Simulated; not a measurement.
# LaAgSO (LaOFeAs type): an atom of S hops into a vacancy, part 3 of 3

One S atom is taken out of a 2×1×1 supercell of LaAgSO (LaOFeAs type). How high is the barrier for its neighbour S15, 4.09 Å away, to move into the hole?

DFT PBE, scalar-relativistic, plane waves, PAW. Earlier steps stand in the parts before.

## 8. The log goes on: hop of S into the vacancy

The log, continued (excerpt; [...] marks lines left out):

```text
SCF iter   7: F=—  HF=-60353.010762 eV  |F-HF|=—  |Δ(HF+E_count)|=   2.89e-4  Δρ=3.66e-5  dr2=5.16e-6  ethr=1.63e-8  ⟨swp⟩=2.0  Hψ=2132  notcnv=0  defer=141
[...]
NEB image 3
[...]
NEB image 4
[...]
NEB image 5
[...]
SCF iter  10: F=-60357.854358 eV  HF=-60357.854358 eV  |F-HF|=2.25e-8  |Δ(HF+E_count)|=   2.40e-8  Δρ=4.02e-6  dr2=4.70e-8  ethr=6.17e-11  ⟨swp⟩=13.1  Hψ=6041  notcnv=0
[...]
    - { symbol: Ag, position: [0.7499997394103027, 0.5000000227153892, 0.44735264927733503] }
    - { symbol: O, position: [0.9882178388349219, -1.3123054312373378e-8, 0.002620767240094381] }
    - { symbol: O, position: [0.7500000035329537, 0.49999999198872036, 0.013481102412459811] }
    - { symbol: S, position: [0.7500001712437606, -3.6516366111793825e-9, 0.6962173860035077] }
    - { symbol: S, position: [0.25000041753650154, 0.4999999676883859, 0.31827956588304035] }
```

It took 4.1 min on 8 threads of Intel Xeon 6975P-C (Granite Rapids), shared host; peak memory 3.1 GiB.

## 9. What the band shows

Images 0 and 6 are the ends. Energies count from image 0; the path length is the program's own measure over all atoms.

```
image  path (Å)  energy (eV)   S15 x y z (Å)  band force (eV/Å)
    0     0.000       0.0000  4.09 2.04 2.89                  -
    1     0.806       0.2917  3.55 2.04 2.92              0.012
    2     1.613       1.2763  2.82 2.04 2.92              0.019
   3*     2.420       2.0682  2.04 2.04 2.90              0.053
    4     3.226       1.2763  1.27 2.04 2.92              0.019
    5     4.033       0.2918  0.54 2.04 2.92              0.012
    6     4.839       0.0000  0.00 2.04 2.89                  -
```

The star marks the climbing image.

image, energy (eV) and a bar:
```
        0      0.000 
        1      0.292 ####
        2      1.276 ###################
        3      2.068 ##############################
        4      1.276 ###################
        5      0.292 ####
        6      0.000
```

The top of the band by iteration:

```
iteration  highest image above image 0 (eV)  largest band force (eV/Å)
        1                           11.2153                     38.755
        2                            7.1580                     24.582
        3                            4.8345                     15.287
        4                            3.2568                      8.100
        5                            2.5184                      4.162
        6                            2.1795                      1.920
        7                            2.1005                      0.666
        8                            2.0782                      0.171
        9                            2.0703                      0.108
       10                            2.0682                      0.053
```

Positions of all images (Å):

```xyz
15
Lattice="8.179 0.000 0.000 0.000 4.090 0.000 0.000 0.000 9.101" Properties=species:S:1:pos:R:3 pbc="T T T" image=0 dE=0.0000
La    2.109    0.000    1.243
La    4.090    2.045    7.823
Ag    0.000    4.090    4.190
Ag    1.806    2.045    4.480
O     4.090    0.000   -0.006
O     2.036    2.045    0.067
S     2.056    0.000    6.339
La    6.070    0.000    1.243
La    8.179    2.045    7.895
Ag    4.090    4.090    4.620
Ag    6.373    2.045    4.480
O     8.179    0.000    0.142
O     6.143    2.045    0.067
S     6.123    0.000    6.339
S     4.090    2.045    2.886
15
Lattice="8.179 0.000 0.000 0.000 4.090 0.000 0.000 0.000 9.101" Properties=species:S:1:pos:R:3 pbc="T T T" image=1 dE=0.2917
La    2.080    0.000    1.149
La    4.121    2.045    7.812
Ag   -0.028    4.090    4.399
Ag    1.844    2.045    4.863
O     4.111    0.000    0.007
O     2.024    2.045   -0.055
S     1.972    0.000    6.447
La    6.088    0.000    1.237
La    8.146    2.045    7.845
Ag    4.231    4.090    4.471
Ag    6.351    2.045    4.195
O     8.130    0.000    0.096
O     6.132    2.045    0.096
S     6.003    0.000    6.322
S     3.547    2.045    2.924
15
Lattice="8.179 0.000 0.000 0.000 4.090 0.000 0.000 0.000 9.101" Properties=species:S:1:pos:R:3 pbc="T T T" image=2 dE=1.2763
La    2.065    0.000    1.017
La    4.173    2.045    7.811
Ag   -0.058    4.090    4.466
Ag    1.929    2.045    5.132
O     4.165    0.000    0.017
O     2.040    2.045   -0.182
S     1.989    0.000    6.537
La    6.128    0.000    1.240
La    8.120    2.045    7.818
Ag    4.161    4.090    4.441
Ag    6.272    2.045    4.115
O     8.100    0.000    0.046
O     6.147    2.045    0.117
S     6.015    0.000    6.307
S     2.824    2.045    2.925
15
Lattice="8.179 0.000 0.000 0.000 4.090 0.000 0.000 0.000 9.101" Properties=species:S:1:pos:R:3 pbc="T T T" image=3 dE=2.0682
La    2.045    0.000    0.947
La    4.183    2.045    7.812
Ag   -0.062    4.090    4.489
Ag    2.045    2.045    5.209
O     4.186    0.000    0.024
O     2.045    2.045   -0.237
S     2.045    0.000    6.573
La    6.135    0.000    1.239
La    8.086    2.045    7.812
Ag    4.152    4.090    4.489
Ag    6.135    2.045    4.072
O     8.083    0.000    0.024
O     6.135    2.045    0.123
S     6.135    0.000    6.337
S     2.045    2.045    2.897
15
Lattice="8.179 0.000 0.000 0.000 4.090 0.000 0.000 0.000 9.101" Properties=species:S:1:pos:R:3 pbc="T T T" image=4 dE=1.2763
La    2.024    0.000    1.017
La    4.149    2.045    7.818
Ag   -0.071    4.090    4.441
Ag    2.161    2.045    5.132
O     4.169    0.000    0.046
O     2.050    2.045   -0.182
S     2.100    0.000    6.537
La    6.141    0.000    1.240
La    8.096    2.045    7.811
Ag    4.148    4.090    4.466
Ag    5.997    2.045    4.115
O     8.104    0.000    0.017
O     6.122    2.045    0.117
S     6.254    0.000    6.307
S     1.265    2.045    2.925
15
Lattice="8.179 0.000 0.000 0.000 4.090 0.000 0.000 0.000 9.101" Properties=species:S:1:pos:R:3 pbc="T T T" image=5 dE=0.2918
La    2.010    0.000    1.149
La    4.123    2.045    7.845
Ag   -0.141    4.090    4.471
Ag    2.245    2.045    4.863
O     4.139    0.000    0.096
O     2.065    2.045   -0.055
S     2.117    0.000    6.447
La    6.181    0.000    1.237
La    8.148    2.045    7.812
Ag    4.117    4.090    4.399
Ag    5.918    2.045    4.195
O     8.158    0.000    0.007
O     6.137    2.045    0.096
S     6.266    0.000    6.322
S     0.543    2.045    2.924
15
Lattice="8.179 0.000 0.000 0.000 4.090 0.000 0.000 0.000 9.101" Properties=species:S:1:pos:R:3 pbc="T T T" image=6 dE=0.0000
La    1.980    0.000    1.243
La    4.090    2.045    7.895
Ag    0.000    4.090    4.620
Ag    2.283    2.045    4.480
O     4.090    0.000    0.142
O     2.053    2.045    0.067
S     2.034    0.000    6.339
La    6.199    0.000    1.243
La    8.179    2.045    7.823
Ag    4.090    4.090    4.190
Ag    5.896    2.045    4.480
O     8.179    0.000   -0.006
O     6.126    2.045    0.067
S     6.146    0.000    6.339
S     0.000    2.045    2.886
```

## 10. Results

What follows sums up all 3 parts.

| quantity | value |
| --- | --- |
| relaxation of the first end | 0.37 eV gained, farthest move 0.36 Å (Ag3) |
| relaxation of the second end | 0.37 eV gained, farthest move 0.36 Å (Ag10) |
| barrier forwards | 2.07 eV |
| barrier backwards | 2.07 eV |
| second end relative to first | 0.000 eV |
| highest image | 3 of 0 to 6, climbing |
| band iterations | 10 |

**Reading.** The top lies 2.07 eV above the first end, or 80 kT at room temperature; with a typical attempt rate of 10^13 per second that is roughly 10^-22 events a second. The ends differ by 1 meV at most. The input switches the test of curvatures off, so the top was not shown to be a first-order saddle. In 15 atoms the vacancy feels its images, and neither cell size nor mesh was tested. The volume was held, and the relaxed vacancy cell stands at -1.8 GPa. The vacancy is neutral; charged ones, often the stable form in an ionic crystal, weren't run, and their barrier can differ. The k-mesh is coarse, so small energy differences aren't converged.
